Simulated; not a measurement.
# SbS3: one candidate of a structure search, part 2 of 2

Aim: relax a trial structure of SbS3 and see where it ends.

DFT PBE, scalar-relativistic, plane waves, PAW. The steps go on from the part before.

## 4. Final relaxation

The end of the coarse run is made exact in the group found at a tolerance of 0.06 Å and reduced to its primitive cell.

Contents of input.yaml:

```yaml
crystal:
  lattice:
    - [3.7834054066, 0.0, 0.0]
    - [0.0, 3.7834054066, 0.0]
    - [0.0, 0.0, 8.4682867323]
  atoms:
    - { symbol: Sb, position: [0.5, 0.5, 0.5] }
    - { symbol: S, position: [0.0, 0.0, 0.8868298116] }
    - { symbol: S, position: [0.0, 0.0, 0.1131701884] }
    - { symbol: S, position: [0.0, 0.0, 0.5] }
basis:
  ecutwfc: 420
kpoints:
  mp_grid: { grid: [12, 12, 6] }
hamiltonian:
  xc: pbe
scf:
  occupations: { method: gaussian, width: 0.1 }
output:
  forces: true
  stress: true
  eigenvalues: true
relax:
  adjacent_minimum: "off"
  f_tol: 0.01
  max_steps: 80
  cell: { stress_tol: 0.05 }
```

Command:

```
> dft run input.yaml --threads 1 --pin off --max-ram 2560MiB --backend cpu --events-out ev --progress --plain --runs-dir out
```

Output:

```text
Warning: RAYON_NUM_THREADS=1 ignored (pool sized by the plan → 1); use --threads N
Engine: dft, x86_64-unknown-linux-gnu
Pseudopotentials: kind: paw
Pseudopotential: Sb, paw, valence charge 15, recommended cutoff 420 eV (normal), Sb.paw
Pseudopotential: S, paw, valence charge 6, recommended cutoff 420 eV (normal), S.paw
Functional definition: PBE
  parameter kappa = 0.804
  parameter beta = 0.06672455060314922
  exchange = pbe_x(kappa = kappa, mu = beta*pi^2/3)
  correlation = pbe_c(beta = beta)
Crystal: 4 atoms, lattice volume = 121.216 Å³
Basis set: ecut = 420 eV, 2349 PW (Γ), exchange–correlation on 54×54×120 points (8 copies of the dense FFT grid, shifted against one another)
Bands: 21, of which v1, the nominal top of the filled ones, is band 17 counted from 1 (16 counted from 0)
Symmetry: 16 space group operations
Space group: P4/mmm (ITA 123), of the structure as read, at distance tolerance 4.9e-5 Å
k-points: 112 of 864
Non-local potential: Sb, projectors of the file, l = 0: 2, l = 1: 2, l = 2: 2, l = 3: 2
Non-local potential: S, projectors of the file, l = 0: 2, l = 1: 2, l = 2: 2
PAW form: soft (Blöchl's): semilocal exchange-correlation on the pseudo side does not see the compensation charge
PAW one-centre angular grid: Sb, 590 points (default); XC on 64 Gauss nodes
PAW one-centre angular grid: S, 110 points (default); XC on 64 Gauss nodes
Initial density: superposition of atomic densities (neutral atoms: chi_scale 0, normalization atom), corrected by the library's trained network
Initial wavefunctions: pseudopotential atomic-orbital guess
Functional: x = pbe(κ = 0.804, μ = 0.2195149727645171), c = pbe(β = 0.06672455060314922)
SCF iter   1: F=—  HF=-9189.396749 eV  |F-HF|=—  |Δ(HF+E_count)|=         —  Δρ=8.44e-3  dr2=6.77e-1  ethr=1.77e-3  ⟨swp⟩=6.3  Hψ=12441  notcnv=0
preconditioner: auto → LDOS  [metal: Δε(μ)=0.018 eV  Ē_g=8.658 eV  σ=0.100 eV  W_gap=0.10  n_scr=16 (ndim 8)  ℏωp=16.2 eV  f_vac=0.055  D(μ)=3.44/eV (n_scr^D=26)  β→1.0]
SCF iter   2: F=—  HF=-9189.334938 eV  |F-HF|=—  |Δ(HF+E_count)|=   6.18e-2  Δρ=1.96e-3  dr2=6.17e-3  ethr=1.77e-3  ⟨swp⟩=1.5  Hψ=3323  notcnv=0  defer=1
SCF iter   3: F=—  HF=-9189.335427 eV  |F-HF|=—  |Δ(HF+E_count)|=   4.89e-4  Δρ=1.39e-3  dr2=5.44e-3  ethr=1.87e-5  ⟨swp⟩=2.0  Hψ=3897  notcnv=0  defer=1
SCF iter   4: F=—  HF=-9189.334208 eV  |F-HF|=—  |Δ(HF+E_count)|=   1.22e-3  Δρ=2.70e-4  dr2=1.47e-4  ethr=1.65e-5  ⟨swp⟩=2.0  Hψ=3246  notcnv=0  defer=1
SCF iter   5: F=—  HF=-9189.334243 eV  |F-HF|=—  |Δ(HF+E_count)|=   3.41e-5  Δρ=6.88e-5  dr2=1.06e-5  ethr=4.47e-7  ⟨swp⟩=2.0  Hψ=3154  notcnv=0  defer=1
SCF iter   6: F=—  HF=-9189.334579 eV  |F-HF|=—  |Δ(HF+E_count)|=   3.37e-4  Δρ=2.84e-5  dr2=2.43e-6  ethr=3.21e-8  ⟨swp⟩=2.1  Hψ=4128  notcnv=0  defer=1
SCF iter   7: F=-9189.334579 eV  HF=-9189.334579 eV  |F-HF|=2.85e-8  |Δ(HF+E_count)|=   3.31e-7  Δρ=6.07e-6  dr2=6.37e-8  ethr=3.03e-10  ⟨swp⟩=5.1  Hψ=11965  notcnv=0
SCF 1 converged in 7 iterations: F = -9189.334579 eV  dr2 = 6.37e-8
relax step   1: F+E_penalty+E_count = -9189.33457899 eV  Δ(F+E_penalty+E_count) = +0.000e0 eV  max|allowed force component| = 5.739e-2 eV/Å  Δτ_max = 0.0000 Å  P = -0.495 GPa  Ω = 121.216 Å³  (7 SCF iters, dr2 threshold 1.00e-7 eV, accepted)
Crystal: 4 atoms, lattice volume = 119.260 Å³
Basis set: ecut = 420 eV, 2333 PW (Γ), exchange–correlation on 54×54×120 points (8 copies of the dense FFT grid, shifted against one another)
Initial density: handed on by an earlier stage of this run
Initial wavefunctions: those handed on with the density
iter 1 solved again at ethr=2.19e-5 eV; its pass at ethr=3.10e-3 eV (dr2=7.23e-3 eV) is discarded
SCF iter   1: F=—  HF=-9189.337874 eV  |F-HF|=—  |Δ(HF+E_count)|=         —  Δρ=1.05e-3  dr2=7.13e-3  ethr=2.19e-5  ⟨swp⟩=1.1  Hψ=13852  notcnv=0
preconditioner: auto → LDOS  [metal: Δε(μ)=0.008 eV  Ē_g=8.672 eV  σ=0.100 eV  W_gap=0.04  n_scr=16 (ndim 8)  ℏωp=16.3 eV  f_vac=0.047  D(μ)=3.97/eV (n_scr^D=30)  β→1.0]
SCF iter   2: F=—  HF=-9189.337207 eV  |F-HF|=—  |Δ(HF+E_count)|=   6.67e-4  Δρ=2.96e-4  dr2=1.47e-4  ethr=2.16e-5  ⟨swp⟩=1.0  Hψ=2353  notcnv=0
SCF iter   3: F=—  HF=-9189.337518 eV  |F-HF|=—  |Δ(HF+E_count)|=   3.11e-4  Δρ=1.60e-4  dr2=6.92e-5  ethr=4.44e-7  ⟨swp⟩=2.0  Hψ=4211  notcnv=0
SCF iter   4: F=—  HF=-9189.337507 eV  |F-HF|=—  |Δ(HF+E_count)|=   1.14e-5  Δρ=5.06e-5  dr2=6.80e-6  ethr=2.10e-7  ⟨swp⟩=3.0  Hψ=4300  notcnv=0
SCF iter   5: F=-9189.337506 eV  HF=-9189.337507 eV  |F-HF|=6.27e-8  |Δ(HF+E_count)|=   2.33e-7  Δρ=1.23e-5  dr2=2.83e-7  ethr=1.21e-9  ⟨swp⟩=5.3  Hψ=11960  notcnv=0
SCF 2 converged in 5 iterations: F = -9189.337506 eV  dr2 = 2.83e-7
relax step   2: F+E_penalty+E_count = -9189.33750648 eV  Δ(F+E_penalty+E_count) = -2.927e-3 eV  max|allowed force component| = 1.488e-2 eV/Å  Δτ_max = 0.0021 Å  P = +0.218 GPa  Ω = 119.260 Å³  energy of the carried Pulay correction = +1.525e-4 eV  (5 SCF iters, dr2 threshold 4.00e-7 eV, accepted)
Crystal: 4 atoms, lattice volume = 120.069 Å³
Basis set: ecut = 420 eV, 2341 PW (Γ), exchange–correlation on 54×54×120 points (8 copies of the dense FFT grid, shifted against one another)
iter 1 solved again at ethr=9.16e-7 eV; its pass at ethr=3.10e-3 eV (dr2=3.02e-4 eV) is discarded
SCF iter   1: F=—  HF=-9189.337806 eV  |F-HF|=—  |Δ(HF+E_count)|=         —  Δρ=2.36e-4  dr2=2.60e-4  ethr=9.16e-7  ⟨swp⟩=2.3  Hψ=13549  notcnv=0
preconditioner: auto → LDOS  [metal: Δε(μ)=0.012 eV  Ē_g=8.655 eV  σ=0.100 eV  W_gap=0.07  n_scr=16 (ndim 8)  ℏωp=16.3 eV  f_vac=0.048  D(μ)=3.91/eV (n_scr^D=30)  β→1.0]
SCF iter   2: F=—  HF=-9189.337782 eV  |F-HF|=—  |Δ(HF+E_count)|=   2.44e-5  Δρ=6.44e-5  dr2=5.70e-6  ethr=7.87e-7  ⟨swp⟩=2.0  Hψ=3157  notcnv=0
SCF iter   3: F=—  HF=-9189.338089 eV  |F-HF|=—  |Δ(HF+E_count)|=   3.07e-4  Δρ=2.61e-5  dr2=1.92e-6  ethr=6.95e-10  ⟨swp⟩=8.4  Hψ=12764  notcnv=0
SCF iter   4: F=—  HF=-9189.338089 eV  |F-HF|=—  |Δ(HF+E_count)|=   1.97e-7  Δρ=9.50e-6  dr2=2.59e-7  ethr=5.82e-9  ⟨swp⟩=2.0  Hψ=3250  notcnv=0
SCF iter   5: F=-9189.338089 eV  HF=-9189.338089 eV  |F-HF|=1.20e-8  |Δ(HF+E_count)|=   2.94e-9  Δρ=2.59e-6  dr2=2.05e-8  ethr=6.95e-10  ⟨swp⟩=4.4  Hψ=7727  notcnv=0
SCF 3 converged in 5 iterations: F = -9189.338089 eV  dr2 = 2.05e-8
relax step   3: F+E_penalty+E_count = -9189.33808865 eV  Δ(F+E_penalty+E_count) = -5.822e-4 eV  max|allowed force component| = 2.069e-3 eV/Å  Δτ_max = 0.0018 Å  P = +0.008 GPa  Ω = 120.069 Å³  energy of the carried Pulay correction = +8.913e-5 eV  (5 SCF iters, dr2 threshold 2.29e-7 eV, accepted)
Crystal: 4 atoms, lattice volume = 120.208 Å³
iter 1 solved again at ethr=4.62e-8 eV; its pass at ethr=3.10e-3 eV (dr2=1.52e-5 eV) is discarded
SCF iter   1: F=—  HF=-9189.337804 eV  |F-HF|=—  |Δ(HF+E_count)|=         —  Δρ=7.45e-5  dr2=1.70e-5  ethr=4.62e-8  ⟨swp⟩=3.4  Hψ=14997  notcnv=0
preconditioner: auto → LDOS  [metal: Δε(μ)=0.012 eV  Ē_g=8.653 eV  σ=0.100 eV  W_gap=0.07  n_scr=16 (ndim 8)  ℏωp=16.2 eV  f_vac=0.048  D(μ)=3.96/eV (n_scr^D=30)  β→1.0]
SCF iter   2: F=—  HF=-9189.338109 eV  |F-HF|=—  |Δ(HF+E_count)|=   3.04e-4  Δρ=1.96e-5  dr2=1.36e-6  ethr=4.62e-8  ⟨swp⟩=1.0  Hψ=2352  notcnv=0
SCF iter   3: F=—  HF=-9189.338106 eV  |F-HF|=—  |Δ(HF+E_count)|=   2.59e-6  Δρ=9.00e-6  dr2=2.00e-7  ethr=4.13e-9  ⟨swp⟩=2.1  Hψ=3070  notcnv=0
SCF iter   4: F=—  HF=-9189.338106 eV  |F-HF|=—  |Δ(HF+E_count)|=   2.91e-8  Δρ=3.69e-6  dr2=4.17e-8  ethr=6.05e-10  ⟨swp⟩=2.0  Hψ=3352  notcnv=0
SCF iter   5: F=—  HF=-9189.338106 eV  |F-HF|=—  |Δ(HF+E_count)|=   7.04e-9  Δρ=7.27e-7  dr2=6.81e-10  ethr=1.26e-10  ⟨swp⟩=2.0  Hψ=3159  notcnv=0
SCF iter   6: F=—  HF=-9189.338106 eV  |F-HF|=—  |Δ(HF+E_count)|=  5.11e-10  Δρ=2.13e-7  dr2=6.47e-11  ethr=2.06e-12  ⟨swp⟩=2.0  Hψ=3420  notcnv=0
SCF iter   7: F=-9189.338106 eV  HF=-9189.338106 eV  |F-HF|=7.28e-12  |Δ(HF+E_count)|=  3.46e-11  Δρ=7.12e-8  dr2=1.11e-11  ethr=1.00e-12  ⟨swp⟩=5.0  Hψ=8488  notcnv=0
SCF 4 converged in 7 iterations: F = -9189.338106 eV  dr2 = 1.11e-11
relax step   4: F+E_penalty+E_count = -9189.33810608 eV  Δ(F+E_penalty+E_count) = -1.744e-5 eV  max|allowed force component| = 6.970e-4 eV/Å  Δτ_max = 0.0012 Å  P = +0.002 GPa  Ω = 120.208 Å³  energy of the carried Pulay correction = +7.827e-5 eV  (7 SCF iters, accepted)
Initial wavefunctions: pseudopotential atomic-orbital guess (no wavefunctions were taken with the density)
iter 1 solved again at ethr=3.58e-7 eV; its pass at ethr=3.10e-3 eV (dr2=1.18e-4 eV) is discarded
SCF iter   1: F=—  HF=-9189.337724 eV  |F-HF|=—  |Δ(HF+E_count)|=         —  Δρ=6.65e-6  dr2=1.10e-8  ethr=3.58e-7  ⟨swp⟩=3.1  Hψ=18720  notcnv=0
eigensolver tolerance schedule: the retry pair's looser diagonalisation over-reported the residual by 10738.82 of it (diagonalisation noise at an unbounded share of the residual, at the tolerance the schedule requests for it); recorded, not acted on — ethr = c·dr2/N_el stays at c = 1.0e-1
preconditioner: auto → LDOS  [metal: Δε(μ)=0.013 eV  Ē_g=8.653 eV  σ=0.100 eV  W_gap=0.07  n_scr=16 (ndim 8)  ℏωp=16.2 eV  f_vac=0.048  D(μ)=3.95/eV (n_scr^D=30)  β→1.0]
SCF iter   2: F=—  HF=-9189.338027 eV  |F-HF|=—  |Δ(HF+E_count)|=   3.03e-4  Δρ=2.21e-6  dr2=7.03e-9  ethr=3.34e-11  ⟨swp⟩=3.6  Hψ=6124  notcnv=0
SCF iter   3: F=—  HF=-9189.338027 eV  |F-HF|=—  |Δ(HF+E_count)|=  5.13e-10  Δρ=7.38e-7  dr2=5.19e-10  ethr=2.13e-11  ⟨swp⟩=2.4  Hψ=4134  notcnv=0
SCF iter   4: F=—  HF=-9189.338027 eV  |F-HF|=—  |Δ(HF+E_count)|=  4.64e-10  Δρ=2.56e-7  dr2=2.22e-10  ethr=1.57e-12  ⟨swp⟩=2.2  Hψ=3409  notcnv=0
SCF iter   5: F=-9189.338027 eV  HF=-9189.338027 eV  |F-HF|=3.64e-12  |Δ(HF+E_count)|=  3.09e-11  Δρ=5.36e-8  dr2=6.86e-12  ethr=1.00e-12  ⟨swp⟩=4.9  Hψ=10524  notcnv=0
SCF 5 converged in 5 iterations: F = -9189.338027 eV  dr2 = 6.86e-12
relax step   5: F+E_penalty+E_count = -9189.33802690 eV  Δ(F+E_penalty+E_count) = +7.918e-5 eV  max|allowed force component| = 6.818e-4 eV/Å  Δτ_max = 0.0000 Å  P = +0.003 GPa  Ω = 120.208 Å³  stress off target by 2.01e-2 GPa  SCF on the basis re-selected at this cell (its energy is not comparable with the rows above)  (5 SCF iters)
basis re-selected at this cell: Δ(F+E_penalty+E_count) = +7.918e-5 eV, ΔP = +0.000 GPa vs the last step (what re-selecting the basis moved, of the pressure what is left beyond the Pulay correction that the steps carried, after the strain that the cell walked since its last selection, with what the two solves' SCF thresholds leave and, on support functions, any second-order correction that the steps lacked; it is no measure of the basis error at this ecutwfc). This SCF's stress stands 2.01e-2 GPa from its target on what of the cell is left free (relax.cell.stress_tol is 5.00e-2 GPa) and its largest allowed force component is 6.82e-4 eV/Å (relax.f_tol is 1.00e-2 eV/Å): within both
SCF converged after 5 iterations
Free energy (F): -9189.338027 eV
Harris-Foulkes:  -9189.338027 eV  (|F-HF|=3.64e-12)
Internal energy: -9189.318276 eV  (E = F + TS)
E sigma→0 (E₀):  -9189.328151 eV
Entropy (-TS):   -0.019751 eV (-4.938 meV/atom)
Fermi energy:    4.196569 eV
--- Per-component energies (eV) ---
  E_band       = -301.992498
  E_kinetic    = 520.464905
  E_local      = -2943.974267  (includes V_loc(G=0)·N_el)
  E_nonlocal   = 447.912675
  E_hartree    = 1266.280185
  E_xc         = -425.462563
  E_vxc        = -352.524134  (∫ρ·V_xc dr)
  E_paw        = -6374.543390  (= ΣΔE_a)
  E_vpaw       = -506.431972  (= ΣTr[D̂ρ^β])
  E_aug_tail   = 0.000003  (compensation charges beyond the density's cutoff)
  E_ewald      = -1679.995823
  E_smearing   = -0.019751  (= −TS)
  E_closure    = -0.000000  (closes the sum)
  Σ components = -9189.338027   (vs F -9189.338027, Δ=0.00e0)
--- Forces (eV/Å), atoms counted from 1 ---
  atom   1  Sb     0.00000000     0.00000000     0.00000000
  atom   2  S      0.00000000     0.00000000     0.00068180
  atom   3  S     -0.00000000    -0.00000000    -0.00068180
  atom   4  S     -0.00000000     0.00000000     0.00000000
  max |Σ_I F_I| component: 1.08e-19 eV/Å
--- Stress (GPa, compression-positive) ---
       -0.006285       0.000000      -0.000000
        0.000000      -0.006285      -0.000000
       -0.000000      -0.000000       0.020113
  P = ⅓ Tr σ = 0.0025 GPa (0.025 kbar)
--- Band table (eV; the first three rows and the last of 112) ---
  k-point 0: bands = ["-25.5695", "-25.5526", "-25.4238", "-25.4238", "-25.4085", "-11.4432", "-10.5609", "-6.2031", "-2.4021", "-0.6167", "-0.1961", "-0.1961", "0.0387", "1.3763", "1.3763", "4.7595", "4.7595", "5.6694", "7.5407", "8.6758", "8.8291"]
  k-point 1: bands = ["-25.5695", "-25.5526", "-25.4238", "-25.4238", "-25.4085", "-11.4394", "-10.5682", "-6.1833", "-2.4019", "-0.9363", "-0.1948", "-0.1948", "0.4149", "1.3722", "1.3722", "4.7685", "4.7685", "5.6593", "7.5426", "8.2598", "8.7996"]
  k-point 2: bands = ["-25.5695", "-25.5525", "-25.4238", "-25.4238", "-25.4085", "-11.4317", "-10.5831", "-6.1430", "-2.4014", "-1.2945", "-0.1923", "-0.1923", "0.8973", "1.3641", "1.3641", "4.7864", "4.7864", "5.6397", "7.5464", "7.5732", "8.9446"]
  k-point 111: bands = ["-25.5776", "-25.5354", "-25.4288", "-25.4288", "-25.3906", "-11.1064", "-8.6274", "-5.6486", "-4.4583", "-2.6011", "-2.6011", "-0.5105", "0.0839", "0.0839", "2.4250", "3.5376", "3.5376", "4.2869", "8.4226", "8.5340", "8.5340"]
--- Relaxed structure (4 steps of the walk, 4 accepted, 1 SCFs on fresh bases) ---
  F+E_penalty+E_count = -9189.33802690 eV   max|allowed force component| = 6.818e-4 eV/Å   (the final SCF, on the basis selected at the relaxed cell)
  cell:  # Å, volume = 120.2083 Å³
    - [3.7600435285772944, 1.840403033711711e-34, 3.8648463707945934e-34]
    - [-1.1042418202270266e-34, 3.7600435285772944, -2.990654929781531e-34]
    - [4.9431849619746385e-34, -6.693896302673989e-34, 8.50254079258593]
  atoms:
    - { symbol: Sb, position: [0.5, 0.5, 0.5] }
    - { symbol: S, position: [-9.014142309468887e-34, -1.5263011434991674e-37, 0.8874334394494005] }
    - { symbol: S, position: [-8.760613203495285e-34, 4.621624327643492e-38, 0.11256656055059962] }
    - { symbol: S, position: [9.627789159796074e-34, -1.572517386775605e-36, 0.5] }
```

It took 2.8 min on 1 thread of Intel Xeon at 2.50GHz (Skylake/Cascade Lake), shared host; peak memory 0.56 GiB.

Relaxation path:

```csv
step,E - E(step 1) (eV/cell),largest force component (eV/Å),pressure (GPa),volume (Å³)
1,0.0000,0.0574,-0.50,121.22
2,-0.0029,0.0149,0.22,119.26
3,-0.0035,0.0021,0.01,120.07
4,-0.0035,0.0007,0.00,120.21
5,-0.0034,0.0007,0.00,120.21
```

Step 1 is the start. Step 5 repeats the geometry before it on a plane-wave basis chosen anew for that cell, so its energy need not be comparable with the rows above.

|  | before | after | change |
| --- | --- | --- | --- |
| a (Å) | 3.783 | 3.760 | -0.6 % |
| b (Å) | 3.783 | 3.760 | -0.6 % |
| c (Å) | 8.468 | 8.503 | +0.4 % |
| volume (Å³/atom) | 30.30 | 30.05 | -0.8 % |
| shortest distance (Å) | 1.917 | 1.914 | -0.1 % |
| space group (0.01 Å) | P4/mmm | P4/mmm | same |

The run keeps the 16 symmetry operations of the start, so it could not have lowered the symmetry.

## 5. Changed: occupations.method methfessel_paxton, occupations.width 0.005

Contents of input.yaml:

```yaml
crystal:
  lattice:
    - [3.7600435286, 0.0, 0.0]
    - [0.0, 3.7600435286, 0.0]
    - [0.0, 0.0, 8.5025407926]
  atoms:
    - { symbol: Sb, position: [0.5, 0.5, 0.5] }
    - { symbol: S, position: [0.0, 0.0, 0.8874334394] }
    - { symbol: S, position: [0.0, 0.0, 0.1125665606] }
    - { symbol: S, position: [0.0, 0.0, 0.5] }
basis:
  ecutwfc: 420
kpoints:
  mp_grid: { grid: [12, 12, 6] }
hamiltonian:
  xc: pbe
scf:
  occupations: { method: methfessel_paxton, width: 0.005 }
output:
  forces: true
  eigenvalues: true
  stress: true
```

Command:

```
> dft run input.yaml --threads 1 --pin off --max-ram 2560MiB --backend cpu --events-out ev --progress --plain --runs-dir out
```

Output, shortened:

```text
Warning: RAYON_NUM_THREADS=1 ignored (pool sized by the plan → 1); use --threads N
[...]
Pseudopotentials: kind: paw
Pseudopotential: Sb, paw, valence charge 15, recommended cutoff 420 eV (normal), Sb.paw
Pseudopotential: S, paw, valence charge 6, recommended cutoff 420 eV (normal), S.paw
Functional definition: PBE
[...]
Crystal: 4 atoms, lattice volume = 120.208 Å³
Basis set: ecut = 420 eV, 2341 PW (Γ), exchange–correlation on 54×54×120 points (8 copies of the dense FFT grid, shifted against one another)
Bands: 21, of which v1, the nominal top of the filled ones, is band 17 counted from 1 (16 counted from 0)
Symmetry: 16 space group operations
Space group: P4/mmm (ITA 123), of the structure as read, at distance tolerance 4.9e-5 Å
k-points: 112 of 864
[...]
SCF iter   1: F=—  HF=-9189.389660 eV  |F-HF|=—  |Δ(HF+E_count)|=         —  Δρ=8.33e-3  dr2=6.63e-1  ethr=1.77e-3  ⟨swp⟩=7.1  Hψ=12979  notcnv=0
[...]
SCF converged after 10 iterations
Stability not checked: this state was not tested for a lower state beside it, because cold or Methfessel-Paxton smearing, or corrected tetrahedra, fill the levels in a way that the test cannot read (fill_not_monotonic; see scf.lower_state_search)
Free energy (F): -9189.327426 eV
[...]
E sigma→0 (E₀):  -9189.327426 eV
Entropy (-TS):   0.000002 eV (0.001 meV/atom)
Fermi energy:    4.191262 eV
[...]
--- Forces (eV/Å), atoms counted from 1 ---
  atom   1  Sb     0.00000000    -0.00000000     0.00000000
  atom   2  S      0.00000000     0.00000000    -0.02497767
  atom   3  S      0.00000000     0.00000000     0.02497767
  atom   4  S     -0.00000000     0.00000000     0.00000000
[...]
--- Stress (GPa, compression-positive) ---
        0.084029       0.000000       0.000000
        0.000000       0.084029       0.000000
        0.000000       0.000000      -0.200077
  P = ⅓ Tr σ = -0.0107 GPa (-0.107 kbar)
--- Band table (eV; the first three rows and the last of 112) ---
[... band rows left out ...]
[...]
```

Run time: 33 s. Hardware: 1 thread of Intel Xeon at 2.50GHz (Skylake/Cascade Lake), shared host; peak memory 0.52 GiB.

| run | ending | energy change | pressure (GPa) | gap (eV) | force (eV/Å) | cycles | time |
| --- | --- | --- | --- | --- | --- | --- | --- |
| step 4 | converged | 0 | 0.0 | 0.00 | 0.00 | - | 2.8 min |
| variant | converged | +0.2 meV/atom (σ→0) | 0.0 | 0.00 | 0.02 | 10 | 33 s |

Changing the smearing moves the energy by +0.2 meV/atom (σ→0 values), and the largest force goes from 0.00 to 0.02 eV/Å.

## 6. Summary of results

This closing draws on all 2 parts.

| quantity | value |
| --- | --- |
| symmetry at the end (tolerance 0.05 Å) | space group P4/mmm (No. 123) |
| conventional cell | a = 3.760 Å, b = 3.760 Å, c = 8.503 Å, α = 90.00°, β = 90.00°, γ = 90.00° |
| volume | 30.05 Å³/atom |
| energy over the elements | +0.33 eV/atom |
| gap on the mesh | none (metal) |

What this shows: The space group P4/mmm (No. 123) is kept, at nearly the size of the first guess. The formation energy is positive, so the separate elements lie lower. No finished test with a distortion of lower symmetry is shown, so the end may be a saddle point. Spin-orbit coupling is left out for Sb. The final runs have no spin polarisation, so a magnetic state may lie lower. Layers here are held mostly by dispersion, which this level lacks, so their spacing and the stiffness across them are unreliable there.
